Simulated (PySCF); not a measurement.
# C4H8SSe: runs on many settings

Aim: see how C4H8SSe (`C=C[Se]CSC`) answers to the choice of functional, basis, grid and SCF options.

Programs: PySCF 2.14.0, with density-fitted response routines of our own. Each step states its level of theory. These are calculated values for one molecule in the gas phase, unless marked as measured. Atoms are numbered from 0 throughout.

## 1. The molecule as given

14 atoms, charge 0, multiplicity 1; geometry from: GFN2-xTB.

Bonds of the start (Å): C0–C1 1.32, C1–Se2 1.90, Se2–C3 2.00, C3–S4 1.80, S4–C5 1.81, C0–H6 1.08, C0–H7 1.08, C1–H8 1.08, C3–H9 1.09, C3–H10 1.09, C5–H11 1.08, C5–H12 1.09, C5–H13 1.09.

## 2. Indirect couplings: mPW1PW91/3-21G

What the job is given:

```
{"job": {"kind": "j", "xc": "mPW1PW91", "basis": "3-21G"}, "charge": 0, "multiplicity": 1}
C     -3.294120    -0.211049    -0.546805
C     -1.993798    -0.438005    -0.622868
Se    -0.660333     0.845534    -0.202305
C      0.879234    -0.362514    -0.614972
S      2.488822     0.429767    -0.529380
C      2.552148     0.755456     1.252270
H     -3.689825     0.739440    -0.229948
H     -4.009275    -0.974436    -0.802469
H     -1.586358    -1.387964    -0.941423
H      0.843247    -1.197411     0.086799
H      0.752684    -0.709453    -1.639993
H      3.485652     1.272488     1.446363
H      2.522084    -0.184437     1.796709
H      1.709159     1.387264     1.525854
```

With the program's defaults for keys left out, this is: mPW1PW91/3-21G indirect spin-spin coupling, non-relativistic, gas phase.

Run with:

```bash
$ OMP_NUM_THREADS=1 python probes_run.py task.json out
```

This one command runs all jobs of the session in turn.

Log:

```text
coarse grid: 54144 points
cycle   1  E = -2942.8835220099  dE = -2.118e+00  |g| = 2.789e-01  |ddm| = 3.783e+00
cycle   2  E = -2942.8881321090  dE = -4.610e-03  |g| = 2.652e-01  |ddm| = 8.599e-01
cycle   3  E = -2942.9069489701  dE = -1.882e-02  |g| = 7.312e-02  |ddm| = 4.061e-01
cycle   4  E = -2942.9083923279  dE = -1.443e-03  |g| = 1.736e-02  |ddm| = 1.029e-01
cycle   5  E = -2942.9084615624  dE = -6.923e-05  |g| = 8.043e-03  |ddm| = 2.567e-02
cycle   6  E = -2942.9084791249  dE = -1.756e-05  |g| = 7.531e-04  |ddm| = 9.247e-03
cycle   7  E = -2942.9084792751  dE = -1.502e-07  |g| = 2.900e-04  |ddm| = 1.541e-03
final grid: 112632 points
cycle   8  E = -2942.9083960548  dE = -1.306e-08  |g| = 3.177e-04  |ddm| = 1.141e-03
cycle   9  E = -2942.9083960466  dE =  8.265e-09  |g| = 3.641e-04  |ddm| = 9.994e-04
cycle  10  E = -2942.9083960855  dE = -3.894e-08  |g| = 2.561e-05  |ddm| = 5.041e-04
cycle  11  E = -2942.9083960857  dE = -2.383e-10  |g| = 3.774e-06  |ddm| = 3.539e-05
converged SCF energy = -2942.9083960857

Indirect spin-spin couplings (Hz)
  i      j    bonds     total        FC       PSO       DSO        SD
  0 C    1 C    1     62.015    68.092    -6.317     0.240         -
  0 C    3 C    3      2.306     2.380     0.011    -0.085         -
  0 C    6 H    1    117.816   116.401     0.570     0.844         -
  0 C    7 H    1    120.755   119.474     0.515     0.766         -
  0 C    8 H    2     -6.902    -5.416    -1.114    -0.372         -
  1 C    3 C    2      0.235     0.237    -0.038     0.035         -
  1 C    4 S    3      0.101     0.233    -0.108    -0.024         -
  1 C    6 H    2     -9.130    -7.676    -1.211    -0.243         -
  1 C    7 H    2     -5.322    -3.797    -1.221    -0.305         -
  1 C    8 H    1    123.762   122.260     0.116     1.386         -
  1 C    9 H    3      0.659     0.534    -0.092     0.217         -
  1 C   10 H    3      1.632     1.458    -0.101     0.276         -
  1 C   11 H    5     -0.254     0.012     0.060    -0.326         -
  1 C   12 H    5     -0.184    -0.040     0.017    -0.162         -
  1 C   13 H    5     -0.382    -0.046     0.009    -0.345         -
  3 C    4 S    1    -10.101    -9.892    -0.270     0.061         -
  3 C    5 C    2     -0.381    -0.355    -0.075     0.049         -
  3 C    6 H    4     -0.453    -0.111     0.080    -0.422         -
  3 C    7 H    4      0.252     0.397     0.083    -0.228         -
  3 C    8 H    3      4.460     3.976    -0.016     0.500         -
  3 C    9 H    1    115.600   113.615     0.561     1.424         -
  3 C   10 H    1    114.457   112.517     0.534     1.406         -
  3 C   11 H    3      8.153     8.417     0.099    -0.363         -
  3 C   12 H    3      1.206     1.018    -0.037     0.225         -
  3 C   13 H    3      2.927     2.684    -0.005     0.248         -
  4 S    5 C    1     -6.998    -8.160     1.122     0.041         -
  4 S    9 H    2      0.075     0.086    -0.016     0.006         -
  4 S   10 H    2      3.368     3.159     0.193     0.016         -
  4 S   11 H    2      3.878     3.430     0.472    -0.024         -
  4 S   12 H    2      0.189     0.075     0.141    -0.027         -
  4 S   13 H    2      0.162     0.015     0.156    -0.009         -
  5 C    9 H    3      2.182     1.960     0.006     0.217         -
  5 C   10 H    3      6.189     6.478     0.130    -0.419         -
  5 C   11 H    1    105.602   103.905     0.875     0.822         -
  5 C   12 H    1    106.653   104.895     0.892     0.866         -
  5 C   13 H    1    107.442   105.647     0.864     0.932         -
  6 H    7 H    2     -7.110    -5.624     1.600    -3.085         -
  6 H    8 H    3     12.143    14.424     0.561    -2.841         -
  6 H    9 H    5     -1.082    -0.109     0.246    -1.219         -
  6 H   10 H    5     -1.092    -0.140     0.256    -1.208         -
  6 H   11 H    7     -0.619    -0.010     0.161    -0.770         -
  6 H   12 H    7     -0.543     0.001     0.112    -0.656         -
  6 H   13 H    7     -0.538    -0.011    -0.012    -0.515         -
  7 H    8 H    3      9.324     9.776    -0.194    -0.257         -
  7 H    9 H    5     -0.591    -0.181     0.164    -0.574         -
  7 H   10 H    5     -0.548    -0.187     0.160    -0.521         -
  7 H   11 H    7     -0.607    -0.018     0.215    -0.805         -
  7 H   12 H    7     -0.429    -0.003     0.140    -0.566         -
  7 H   13 H    7     -0.627     0.006     0.153    -0.786         -
  8 H    9 H    4      1.438    -0.129    -0.488     2.055         -
  8 H   10 H    4      1.582    -0.234    -0.570     2.386         -
  8 H   11 H    6     -0.691     0.035     0.279    -1.005         -
  8 H   12 H    6     -0.155     0.000     0.066    -0.220         -
  8 H   13 H    6     -0.707     0.055     0.161    -0.923         -
  9 H   10 H    2    -10.993   -10.894     0.909    -1.009         -
  9 H   11 H    4     -1.278    -0.497     0.426    -1.207         -
  9 H   12 H    4      1.649     0.159    -0.582     2.072         -
  9 H   13 H    4      0.251    -0.081    -0.047     0.378         -
 10 H   11 H    4     -0.202     1.100     0.543    -1.845         -
 10 H   12 H    4     -1.228    -0.442     0.392    -1.177         -
 10 H   13 H    4     -1.644    -0.579     0.450    -1.514         -
 11 H   12 H    2    -14.021   -12.823     1.088    -2.287         -
 11 H   13 H    2    -14.234   -13.222     1.064    -2.076         -
 12 H   13 H    2    -11.219   -10.312     1.047    -1.954         -
```

Run time: 5 s. Hardware: 1 thread of AMD EPYC 9R45, shared host; peak memory 0.64 GiB.

The basis is not made for couplings: without tight functions at the nuclei these values are rough.

Beyond four bonds or across contacts, the largest of 1 Hz or more: H6–H10 -1.1 Hz, H6–H9 -1.1 Hz.

A choice of the couplings up to four bonds, sorted by the number of bonds, with means over like pairs; isotopes 13C, 1H, 33S:

```
   pair  bonds  J (Hz)  Fermi contact (Hz)  dihedral (°)
  C1–H8      1   123.8               122.3             –
  C0–H7      1   120.8               119.5             –
  C0–H6      1   117.8               116.4             –
  C3–H9      1   115.0               113.1             –
 C5–H11      1   106.6               104.8             –
  C0–C1      1    62.0                68.1             –
  C3–S4      1   -10.1                -9.9             –
  S4–C5      1    -7.0                -8.2             –
H11–H12      2   -13.2               -12.1             –
 H9–H10      2   -11.0               -10.9             –
  C1–H6      2    -9.1                -7.7             –
  H6–H7      2    -7.1                -5.6             –
  C0–H8      2    -6.9                -5.4             –
  C1–H7      2    -5.3                -3.8             –
  S4–H9      2     1.7                 1.6             –
 S4–H11      2     1.4                 1.2             –
  H6–H8      3    12.1                14.4          -180
  H7–H8      3     9.3                 9.8             0
  C3–H8      3     4.5                 4.0             0
  C5–H9      3     4.2                 4.2             –
 C3–H11      3     4.1                 4.0             –
  C0–C3      3     2.3                 2.4          -180
  C1–H9      3     1.1                 1.0           -63
  H8–H9      4     1.5                -0.2             –
```

Means hide unlike values in this fixed geometry: C5–H9 from 2.2 to 6.2 Hz; C3–H11 from 1.2 to 8.2 Hz. They hold only if the pairs exchange fast.

The spin-dipole term was not solved, so all couplings lack that part.

The response was solved for the nuclei of C, H alone, so couplings that need other nuclei can be missing.

Quadrupole couplings from the field gradients of the same density:

```
atom  isotope  eQq/h (MHz)     η
  S4      33S         44.3  0.57
```

## 3. Nuclear shieldings: HSE06/pcSseg-1

Same as in step 2 but for these lines:

```diff
@@ -1,2 +1,2 @@
-{"job": {"kind": "j", "xc": "mPW1PW91", "basis": "3-21G"}, "charge": 0, "multiplicity": 1}
+{"job": {"kind": "nmr", "xc": "HSE06", "basis": "pcSseg-1", "pop": false, "scf": {"conv": 1e-11, "aux": "def2-universal-jkfit"}}, "charge": 0, "multiplicity": 1}
 C     -3.294120    -0.211049    -0.546805
```

Level: GIAO HSE06/pcSseg-1 NMR shielding, non-relativistic, gas phase.

Log:

```text
final grid: 112632 points
cycle   1  E = -2956.0055418712  dE = -5.408e-01  |g| = 7.568e-01  |ddm| = 3.561e+00
cycle   2  E = -2955.9882703688  dE =  1.727e-02  |g| = 6.093e-01  |ddm| = 7.528e-01
cycle   3  E = -2956.0372806806  dE = -4.901e-02  |g| = 2.068e-01  |ddm| = 6.599e-01
cycle   4  E = -2956.0483026172  dE = -1.102e-02  |g| = 6.248e-02  |ddm| = 2.857e-01
cycle   5  E = -2956.0492669284  dE = -9.643e-04  |g| = 1.903e-02  |ddm| = 6.368e-02
cycle   6  E = -2956.0493660271  dE = -9.910e-05  |g| = 3.295e-03  |ddm| = 2.312e-02
cycle   7  E = -2956.0493687142  dE = -2.687e-06  |g| = 1.295e-03  |ddm| = 5.620e-03
cycle   8  E = -2956.0493691791  dE = -4.650e-07  |g| = 3.881e-04  |ddm| = 1.559e-03
cycle   9  E = -2956.0493692180  dE = -3.882e-08  |g| = 8.406e-05  |ddm| = 4.623e-04
cycle  10  E = -2956.0493692195  dE = -1.523e-09  |g| = 3.851e-05  |ddm| = 1.220e-04
cycle  11  E = -2956.0493692199  dE = -3.843e-10  |g| = 8.109e-06  |ddm| = 4.680e-05
cycle  12  E = -2956.0493692199  dE = -1.273e-11  |g| = 2.488e-06  |ddm| = 1.333e-05
cycle  13  E = -2956.0493692199  dE = -9.095e-12  |g| = 1.025e-06  |ddm| = 5.071e-06
converged SCF energy = -2956.0493692199

GIAO shielding tensors (ppm)
atom      isotropic    diamagn.    paramagn.     s11        s22        s33       span
  0 C       65.835     251.759    -185.923    -50.046     83.513    164.039    214.086
  1 C       38.673     257.354    -218.682    -66.730     50.222    132.526    199.256
  2 Se    1446.530    2999.126   -1552.596    934.774   1427.507   1977.308   1042.535
  3 C      137.450     249.976    -112.525     87.632    155.327    169.393     81.761
  4 S      531.726    1054.853    -523.127    423.281    451.123    720.773    297.493
  5 C      164.347     250.677     -86.330    147.915    161.709    183.417     35.501
  6 H       26.265      30.683      -4.419     22.601     24.237     31.956      9.355
  7 H       25.935      27.878      -1.943     21.744     24.901     31.160      9.415
  8 H       25.376      32.051      -6.675     22.311     22.694     31.124      8.814
  9 H       27.559      31.847      -4.288     20.382     28.738     33.558     13.175
 10 H       27.741      30.526      -2.786     20.810     28.598     33.814     13.004
 11 H       29.777      27.949       1.828     24.874     26.392     38.064     13.190
 12 H       29.596      29.836      -0.240     25.180     26.872     36.736     11.555
 13 H       29.061      30.991      -1.930     22.437     30.143     34.603     12.166
```

Wall time 25 s (1 thread of AMD EPYC 9R45, shared host); peak memory 0.89 GiB.

The references, computed at this level on geometries of the same kind, shield at (ppm): 1H TMS 31.72, 13C TMS 186.2, 77Se Me2Se 1751. Their shielding less the atom's gives the shift. The references are single molecules in the gas phase. Atoms listed in one row are averaged.

```
        atoms                                environment  σ (ppm)  δ (ppm)
           C1                                  alkene CH     38.7    147.6
           C0                       terminal =CH2 carbon     65.8    120.4
           C3                 sp3 CH2 bonded to S and Se    137.5     48.8
           C5                  methyl carbon bonded to S    164.3     21.9
           H8                   hydrogen on an alkene CH    25.38     6.34
           H7         hydrogen on a terminal =CH2 carbon    25.93     5.78
           H6         hydrogen on a terminal =CH2 carbon    26.26     5.45
      H9, H10  hydrogen on an sp3 CH2 bonded to S and Se    27.65     4.07
H11, H12, H13    hydrogen on a methyl carbon bonded to S    29.48     2.24
          Se2                     selenium bonded to 2 C     1447      305
           S4                             sulfide sulfur      532        –
```

The fields below are evaluated on a grid from the run's orbitals.

Frontier orbitals at HSE06/pcSseg-1, with the share of their density that lies nearest to each atom:

```
orbital  energy (eV)                                   lies on
   HOMO        -5.69                 Se2 63 %; C0 17 %; C1 6 %
   LUMO        -0.53  Se2 44 %; C3 18 %; H6, H9 about 6 % each
```

ELF in a plane through or near 6 of the atoms.

Values, 10 rows by 14 columns:
```
0.00 0.00 0.00 0.00 0.00 0.00 0.00 0.00 0.00 0.00 0.00 0.00 0.00 0.00
0.00 0.00 0.00 0.00 0.00 0.00 0.00 0.00 0.00 0.00 0.00 0.00 0.00 0.00
0.00 0.00 0.00 0.02 0.59 0.50 0.04 0.67 0.24 0.01 0.78 0.20 0.00 0.00
0.00 0.00 0.59 0.59 0.97 0.99 0.22 0.93 0.60 0.05 0.98 0.56 0.00 0.00
0.00 0.00 0.98 0.99 0.36 0.58 0.25 0.47 0.66 0.61 0.38 0.65 0.11 0.00
0.00 0.00 0.13 0.27 0.79 0.33 0.58 0.58 0.54 0.24 0.52 0.97 0.45 0.00
0.00 0.00 0.00 0.26 0.87 0.62 0.34 0.45 0.30 0.97 0.05 0.15 0.01 0.00
0.00 0.00 0.00 0.51 0.89 0.34 0.38 0.74 0.01 0.64 0.01 0.00 0.00 0.00
0.00 0.00 0.00 0.00 0.11 0.02 0.02 0.05 0.00 0.00 0.00 0.00 0.00 0.00
0.00 0.00 0.00 0.00 0.00 0.00 0.00 0.00 0.00 0.00 0.00 0.00 0.00 0.00
```
The map spans 13.6 Å across and 8.8 Å up, centred on the molecule. Atoms in the plane (x, y in Å): C0 (3.3, 0.5), C1 (2.1, -0.1), C3 (-0.6, -0.9), C5 (-2.9, 0.6), H11 (-3.9, 0.7), H13 (-2.3, 1.4).

On the surface of density 0.002 e/bohr³ the electrostatic potential runs from -0.97 V near S4 to 1.08 V near H8.

## 4. J couplings: PBE/6-31G

Same as in step 3 but for these lines:

```diff
@@ -1,2 +1,2 @@
-{"job": {"kind": "nmr", "xc": "HSE06", "basis": "pcSseg-1", "pop": false, "scf": {"conv": 1e-11, "aux": "def2-universal-jkfit"}}, "charge": 0, "multiplicity": 1}
+{"job": {"kind": "j", "xc": "PBE", "basis": "6-31G", "scf": {"aux": "def2-universal-jkfit"}}, "charge": 0, "multiplicity": 1}
 C     -3.294120    -0.211049    -0.546805
```

Level: PBE/6-31G indirect spin-spin coupling, non-relativistic, gas phase.

Log:

```text
final grid: 112632 points
cycle   1  E = -2955.6791104727  dE = -4.440e-01  |g| = 4.551e-01  |ddm| = 3.790e+00
cycle   2  E = -2955.6197616128  dE =  5.935e-02  |g| = 6.321e-01  |ddm| = 1.277e+00
cycle   3  E = -2955.7313240022  dE = -1.116e-01  |g| = 1.530e-01  |ddm| = 8.314e-01
cycle   4  E = -2955.7383603326  dE = -7.036e-03  |g| = 3.834e-02  |ddm| = 2.226e-01
cycle   5  E = -2955.7386650193  dE = -3.047e-04  |g| = 2.115e-02  |ddm| = 6.998e-02
cycle   6  E = -2955.7387885049  dE = -1.235e-04  |g| = 1.605e-03  |ddm| = 2.615e-02
cycle   7  E = -2955.7387887904  dE = -2.856e-07  |g| = 1.187e-03  |ddm| = 3.962e-03
cycle   8  E = -2955.7387892062  dE = -4.158e-07  |g| = 1.201e-04  |ddm| = 1.689e-03
cycle   9  E = -2955.7387892118  dE = -5.620e-09  |g| = 2.009e-05  |ddm| = 2.839e-04
cycle  10  E = -2955.7387892119  dE = -8.140e-11  |g| = 1.391e-05  |ddm| = 5.061e-05
converged SCF energy = -2955.7387892119

Indirect spin-spin couplings (Hz)
  i      j    bonds     total        FC       PSO       DSO        SD
  0 C    1 C    1     82.283    89.441    -7.397     0.239         -
  0 C    3 C    3      3.285     3.353     0.018    -0.086         -
  0 C    6 H    1    160.384   158.960     0.569     0.855         -
  0 C    7 H    1    164.652   163.334     0.540     0.778         -
  0 C    8 H    2     -3.425    -1.875    -1.171    -0.380         -
  1 C    3 C    2      0.257     0.265    -0.044     0.035         -
  1 C    4 S    3      0.007     0.174    -0.142    -0.024         -
  1 C    6 H    2     -6.929    -5.381    -1.297    -0.250         -
  1 C    7 H    2      0.636     2.237    -1.289    -0.312         -
  1 C    8 H    1    169.915   168.533    -0.014     1.396         -
  1 C    9 H    3      0.843     0.730    -0.104     0.217         -
  1 C   10 H    3      2.141     1.980    -0.117     0.277         -
  1 C   11 H    5     -0.230     0.026     0.071    -0.326         -
  1 C   12 H    5     -0.198    -0.063     0.027    -0.162         -
  1 C   13 H    5     -0.344    -0.036     0.036    -0.344         -
  3 C    4 S    1    -16.297   -15.665    -0.692     0.060         -
  3 C    5 C    2     -0.715    -0.659    -0.105     0.049         -
  3 C    6 H    4     -0.460    -0.147     0.110    -0.423         -
  3 C    7 H    4      0.364     0.499     0.094    -0.229         -
  3 C    8 H    3      6.150     5.674    -0.024     0.500         -
  3 C    9 H    1    160.893   159.144     0.324     1.425         -
  3 C   10 H    1    158.176   156.457     0.313     1.407         -
  3 C   11 H    3     11.284    11.571     0.079    -0.366         -
  3 C   12 H    3      1.470     1.296    -0.050     0.224         -
  3 C   13 H    3      4.461     4.225    -0.010     0.246         -
  4 S    5 C    1    -11.762   -13.013     1.212     0.040         -
  4 S    8 H    4     -0.167    -0.073    -0.051    -0.043         -
  4 S    9 H    2      0.128     0.250    -0.125     0.003         -
  4 S   10 H    2      5.609     5.498     0.097     0.014         -
  4 S   11 H    2      6.331     5.881     0.477    -0.026         -
  4 S   12 H    2      0.234     0.156     0.108    -0.030         -
  4 S   13 H    2      0.297     0.182     0.127    -0.012         -
  5 C    9 H    3      3.059     2.832     0.011     0.216         -
  5 C   10 H    3      8.489     8.790     0.121    -0.422         -
  5 C   11 H    1    145.905   144.312     0.770     0.823         -
  5 C   12 H    1    147.080   145.444     0.770     0.867         -
  5 C   13 H    1    148.499   146.835     0.733     0.931         -
  6 H    7 H    2     -6.609    -5.068     1.585    -3.125         -
  6 H    8 H    3     15.358    17.668     0.551    -2.862         -
  6 H    9 H    5     -1.026    -0.106     0.303    -1.223         -
  6 H   10 H    5     -1.065    -0.164     0.311    -1.212         -
  6 H   11 H    7     -0.592    -0.010     0.190    -0.772         -
  6 H   12 H    7     -0.508     0.003     0.146    -0.656         -
  6 H   13 H    7     -0.485    -0.014     0.042    -0.513         -
  7 H    8 H    3     10.775    11.299    -0.261    -0.263         -
  7 H    9 H    5     -0.607    -0.206     0.174    -0.575         -
  7 H   10 H    5     -0.587    -0.232     0.167    -0.522         -
  7 H   11 H    7     -0.598    -0.024     0.234    -0.807         -
  7 H   12 H    7     -0.411    -0.002     0.158    -0.567         -
  7 H   13 H    7     -0.572     0.023     0.192    -0.787         -
  8 H    9 H    4      1.397    -0.109    -0.550     2.056         -
  8 H   10 H    4      1.498    -0.250    -0.641     2.389         -
  8 H   11 H    6     -0.642     0.062     0.304    -1.009         -
  8 H   13 H    6     -0.594     0.101     0.229    -0.924         -
  9 H   10 H    2    -12.358   -12.096     0.777    -1.039         -
  9 H   11 H    4     -1.400    -0.578     0.393    -1.216         -
  9 H   12 H    4      1.848     0.405    -0.634     2.077         -
  9 H   13 H    4      0.221    -0.078    -0.076     0.375         -
 10 H   11 H    4      0.369     1.699     0.524    -1.854         -
 10 H   12 H    4     -1.342    -0.523     0.365    -1.185         -
 10 H   13 H    4     -1.803    -0.719     0.439    -1.523         -
 11 H   12 H    2    -16.218   -14.947     1.051    -2.322         -
 11 H   13 H    2    -16.592   -15.493     1.014    -2.113         -
 12 H   13 H    2    -12.554   -11.559     0.995    -1.990         -
```

It took 6.8 s on 1 thread of AMD EPYC 9R45, shared host; peak memory 0.6 GiB.

The basis is not made for couplings: without tight functions at the nuclei these values are rough.

This run: J(C1,H8) 169.9 Hz, J(C0,H7) 164.7 Hz, J(C0,H6) 160.4 Hz (means over like pairs).

[end of part 1 of 2]
